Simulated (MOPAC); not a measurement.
**PM6-D3H4X run of C2F4O (SMILES FC1(F)OC1(F)F)**

Aim: the adiabatic ionisation energy of C2F4O at PM6-D3H4X, from 2 runs. 

The calculation is run with MOPAC 23.2.5.

4 further runs of the same task are left out: 4 set aside as unsound or not needed.

## Step 1: The structure to begin with

The species is C2F4O (7 atoms), meant as a singlet with charge 0. SMILES: `FC1(F)OC1(F)F`. All atoms were displaced at random from a relaxed shape. The run starts from this shape.

Bond lengths: F1–C2 1.331 Å, C2–F3 1.309 Å, C2–O4 1.406 Å, C2–C5 1.463 Å, O4–C5 1.392 Å, C5–F6 1.297 Å, C5–F7 1.334 Å. Some angles: F1–C2–F3 110.8°, F1–C2–O4 115.4°, F1–C2–C5 121.3°, F3–C2–O4 116.3°, F3–C2–C5 124.0°, O4–C2–C5 58.0°, C2–O4–C5 63.1°, C2–C5–O4 58.9°, C2–C5–F6 124.7°, C2–C5–F7 121.3°.

## Step 2: A structure relaxation at PM6-D3H4X

Contents of input.mop:

```
PM6-D3H4X DISP GNORM=0.02 MULLIK GRADIENTS CYCLES=300 AUX(PRECISION=6) THREADS=1
C2F4O optimise

F     -0.313689    -1.172267     1.364996
C     -0.135004    -0.718617     0.126770
F     -0.613363    -1.563171    -0.752148
O      1.140098    -0.192021    -0.145556
C      0.075692     0.705266    -0.137279
F      0.101411     1.628199     0.773341
F     -0.226227     1.241944    -1.320826
```

Launch:

```bash
$ mopac input.mop
```

input.out:

```text
MOPAC v23.2.5
PM6-D3H4X CALCULATION RESULTS
[...]
 *  GNORM      - EXIT WHEN GRADIENT NORM DROPS BELOW 0.020
[...]
           Empirical Formula: C2 O F4  =     7 atoms
      MOLECULAR POINT GROUP   :   C2v
[...]
 CYCLE:     1 TIME:   0.008 TIME LEFT:  2.00D  GRAD.:   123.273 HEAT: -200.4837
[...]
 CYCLE:    36 TIME:   0.000 TIME LEFT:  2.00D  GRAD.:     0.028 HEAT: -204.3898
[...]
     SCF FIELD WAS ACHIEVED
[...]
                              SUM =       -204.38976 KCAL/MOL = FINAL HEAT OF FORMATION
          TOTAL ENERGY            =      -2419.69400 EV
          ELECTRONIC ENERGY       =      -6792.80106 EV
          CORE-CORE REPULSION     =       4373.10706 EV
          COSMO AREA              =        109.51 SQUARE ANGSTROMS
          COSMO VOLUME            =         94.61 CUBIC ANGSTROMS
          GRADIENT NORM           =          0.02768          =       0.01046 PER ATOM
          IONIZATION POTENTIAL    =         12.817226 EV
          HOMO LUMO ENERGIES (EV) =        -12.817 -0.628
          NO. OF FILLED LEVELS    =         21
          MOLECULAR WEIGHT        =        116.0150         POINT GROUP:  C2v
[...]
                             CARTESIAN COORDINATES
   1    F       -0.305338155    -1.230643076     1.353742062
   2    C       -0.164692349    -0.731005514     0.144368703
   3    F       -0.612732092    -1.612902077    -0.723584303
   4    O        1.143881335    -0.199938914    -0.146959271
   5    C        0.043933137     0.732328578    -0.155679424
   6    F        0.109465583     1.678011480     0.757256798
   7    F       -0.197877517     1.295837220    -1.320126335
           Empirical Formula: C2 O F4  =     7 atoms
      MOLECULAR POINT GROUP   :   C2v
[...]
              NET ATOMIC CHARGES AND DIPOLE CONTRIBUTIONS
  ATOM NO.   TYPE          CHARGE      No. of ELECS.   s-Pop       p-Pop
    1          F          -0.093643        7.0936     1.96962     5.12402
    2          C           0.385555        3.6144     1.13251     2.48194
    3          F          -0.093606        7.0936     1.96961     5.12399
    4          O          -0.396530        6.3965     1.90690     4.48963
    5          C           0.385515        3.6145     1.13253     2.48196
    6          F          -0.093647        7.0936     1.96962     5.12402
    7          F          -0.093644        7.0936     1.96962     5.12403
 DIPOLE           X         Y         Z       TOTAL
 POINT-CHG.    -1.950     0.324     0.229     1.990
 HYBRID         0.488    -0.081    -0.057     0.498
 SUM           -1.462     0.243     0.171     1.492
[...]
 * JOB ENDED NORMALLY *
[...]
```

Wall time 0.1 s (1 thread of Arm Neoverse V1, shared host).

Steps, from the record of the run:

| step | energy from the first frame kept (eV) | largest force (eV/Å) |
| --- | --- | --- |
| 0 | 0.0000 | 3.0731 |
| 2 | -0.1322 | 0.5877 |
| 4 | -0.1572 | 0.3995 |
| 6 | -0.1649 | 0.2473 |
| 8 | -0.1672 | 0.3241 |
| 10 | -0.1691 | 0.0890 |
| 12 | -0.1693 | 0.0204 |
| 14 | -0.1693 | 0.0089 |
| 16 | -0.1694 | 0.0130 |
| 18 | -0.1694 | 0.0020 |
| 20 | -0.1694 | 0.0017 |
| 22 | -0.1694 | 0.0013 |
| 24 | -0.1694 | 0.0012 |
| 26 | -0.1694 | 0.0007 |
| 28 | -0.1694 | 0.0007 |
| 30 | -0.1694 | 0.0008 |
| 32 | -0.1694 | 0.0007 |
| 34 | -0.1694 | 0.0007 |
| 35 | -0.1694 | 0.0006 |

After the run. Bond lengths: F1–C2 1.316 Å, C2–F3 1.316 Å, C2–O4 1.442 Å, C2–C5 1.508 Å, O4–C5 1.442 Å, C5–F6 1.316 Å, C5–F7 1.316 Å. Some angles: F1–C2–F3 108.4°, F1–C2–O4 115.0°, F1–C2–C5 124.5°, F3–C2–O4 115.0°, F3–C2–C5 124.5°, O4–C2–C5 58.5°, C2–O4–C5 63.1°, C2–C5–O4 58.5°, C2–C5–F6 124.5°, C2–C5–F7 124.5°.

## Step 3: The doublet cation: a geometry optimisation at PM6-D3H4X

Contents of run.mop:

```
PM6-D3H4X CHARGE=1 DISP GNORM=0.05 DOUBLET UHF CYCLES=300 AUX(PRECISION=9) THREADS=1
C2F4O

F     -0.305338 +1    -1.230643 +1     1.353742 +1
C     -0.164692 +1    -0.731006 +1     0.144369 +1
F     -0.612732 +1    -1.612902 +1    -0.723584 +1
O      1.143881 +1    -0.199939 +1    -0.146959 +1
C      0.043933 +1     0.732329 +1    -0.155679 +1
F      0.109466 +1     1.678011 +1     0.757257 +1
F     -0.197878 +1     1.295837 +1    -1.320126 +1
```

Launch:

```bash
$ mopac run.mop
```

run.out:

```text
MOPAC v23.2.5
PM6-D3H4X CALCULATION RESULTS
[...]
 *  GNORM      - EXIT WHEN GRADIENT NORM DROPS BELOW 0.050
[...]
           Empirical Formula: C2 O F4  =     7 atoms
      MOLECULAR POINT GROUP   :   C2v
[...]
 CYCLE:     1 TIME:   0.008 TIME LEFT:  2.00D  GRAD.:   230.741 HEAT:  86.02197
[...]
 CYCLE:   155 TIME:   0.000 TIME LEFT:  2.00D  GRAD.:     0.062 HEAT:  14.38546
[...]
     SCF FIELD WAS ACHIEVED
[...]
                              SUM =         14.38546 KCAL/MOL = FINAL HEAT OF FORMATION
          TOTAL ENERGY            =      -2410.20199 EV
          ELECTRONIC ENERGY       =      -6573.88230 EV
          CORE-CORE REPULSION     =       4163.68031 EV
          COSMO AREA              =        114.40 SQUARE ANGSTROMS
          COSMO VOLUME            =         97.73 CUBIC ANGSTROMS
          GRADIENT NORM           =          0.06191          =       0.02340 PER ATOM
          IONIZATION POTENTIAL    =         17.208300 EV
          ALPHA SOMO LUMO (EV)    =        -17.208 -7.788
          BETA  SOMO LUMO (EV)    =        -20.900 -8.086
          NO. OF ALPHA ELECTRONS  =         21
          NO. OF BETA  ELECTRONS  =         20
          MOLECULAR WEIGHT        =        116.0150         POINT GROUP:  C1
[...]
                             CARTESIAN COORDINATES
   1    F        0.113552107    -2.042315580     1.184368151
   2    C       -0.154999060    -1.146516183     0.305122915
   3    F       -0.783694184    -1.544681019    -0.740189038
   4    O        0.194430988     0.043956184     0.549294697
   5    C       -0.093939515     1.224749855    -0.318185702
   6    F        0.093661561     2.252127738     0.409012292
   7    F        0.543212048     1.180200378    -1.423449948
           Empirical Formula: C2 O F4  =     7 atoms
      MOLECULAR POINT GROUP   :   C1
[...]
              NET ATOMIC CHARGES AND DIPOLE CONTRIBUTIONS
  ATOM NO.   TYPE          CHARGE      No. of ELECS.   s-Pop       p-Pop
    1          F           0.071566        6.9284     1.97045     4.95799
    2          C           0.686465        3.3135     1.16624     2.14729
    3          F           0.019899        6.9801     1.96953     5.01057
    4          O          -0.254201        6.2542     1.80919     4.44501
    5          C           0.530464        3.4695     1.34980     2.11974
    6          F          -0.006271        7.0063     1.96498     5.04129
    7          F          -0.047922        7.0479     1.96495     5.08297
 DIPOLE           X         Y         Z       TOTAL
 POINT-CHG.    -1.130    -1.849     0.268     2.184
 HYBRID         0.593     0.282     0.018     0.657
 SUM           -0.538    -1.567     0.286     1.681
[...]
                    (S**2)  =    0.754754
[...]
 * JOB ENDED NORMALLY *
[...]
```

It took 0.42 s on 1 thread of Arm Neoverse V1, shared host.

Step by step:

| step | energy from the first frame kept (eV) | largest force (eV/Å) |
| --- | --- | --- |
| 0 | 0.0000 | 6.8092 |
| 7 | -1.4334 | 1.5360 |
| 14 | -2.5702 | 1.6521 |
| 21 | -2.8083 | 0.3124 |
| 28 | -3.0811 | 0.4505 |
| 35 | -3.0969 | 0.0193 |
| 42 | -3.0971 | 0.0572 |
| 49 | -3.1023 | 0.1721 |
| 56 | -3.1029 | 0.0796 |
| 63 | -3.1033 | 0.0350 |
| 70 | -3.1039 | 0.0228 |
| 77 | -3.1044 | 0.0844 |
| 84 | -3.1054 | 0.0056 |
| 91 | -3.1054 | 0.0058 |
| 98 | -3.1058 | 0.0051 |
| 105 | -3.1060 | 0.0101 |
| 112 | -3.1064 | 0.0046 |
| 119 | -3.1064 | 0.0022 |
| 126 | -3.1064 | 0.0021 |
| 133 | -3.1064 | 0.0021 |
| 140 | -3.1064 | 0.0021 |
| 147 | -3.1065 | 0.0023 |
| 154 | -3.1065 | 0.0019 |

After the run. Bond lengths: F1–C2 1.284 Å, C2–F3 1.283 Å, C2–O4 1.264 Å, O4–C5 1.493 Å, C5–F6 1.273 Å, C5–F7 1.277 Å. Angles: F1–C2–F3 116.4°, F1–C2–O4 117.8°, F3–C2–O4 125.8°, C2–O4–C5 125.4°, O4–C5–F6 106.1°, O4–C5–F7 112.3°, F6–C5–F7 116.7°.

## Step 4: Results

At PM6-D3H4X:

```
                                                               quantity            value
                              run 1, PM6-D3H4X: total energy at the end     -88.92211 Eh
                                        run 1, PM6-D3H4X: dipole moment           1.49 D
                                          run 1, PM6-D3H4X: HOMO energy        -12.82 eV
                                          run 1, PM6-D3H4X: LUMO energy         -0.63 eV
                                        run 1, PM6-D3H4X: HOMO–LUMO gap         12.19 eV
                                    run 1, PM6-D3H4X: dispersion energy     -0.98 kJ/mol
                                    run 1, PM6-D3H4X: heat of formation  -204.4 kcal/mol
                                doublet cation: total energy at the end     -88.57329 Eh
                             doublet cation: HOMO energy (over α and β)        -17.21 eV
                             doublet cation: LUMO energy (over α and β)         -8.09 eV
                                      doublet cation: dispersion energy     -1.47 kJ/mol
                                      doublet cation: heat of formation    14.4 kcal/mol
                                                   doublet cation: ⟨S²⟩            0.755
adiabatic ionisation energy (to the doublet cation, no zero-point term)         9.487 eV
```

In words: The adiabatic ionisation energy (to the doublet cation, no zero-point term) is 9.49 eV (915 kJ/mol). The second species lost a bond as it relaxed, so this leads to another structure. The optimisation (run 1, PM6-D3H4X) took 35 steps and changed the energy by -0.169 eV. Mulliken charges (run 1, PM6-D3H4X) run from -0.42 on O4 to +0.41 on C2. The optimisation (doublet cation) took 154 steps and changed the energy by -3.106 eV. Bonds broke or formed on the way.
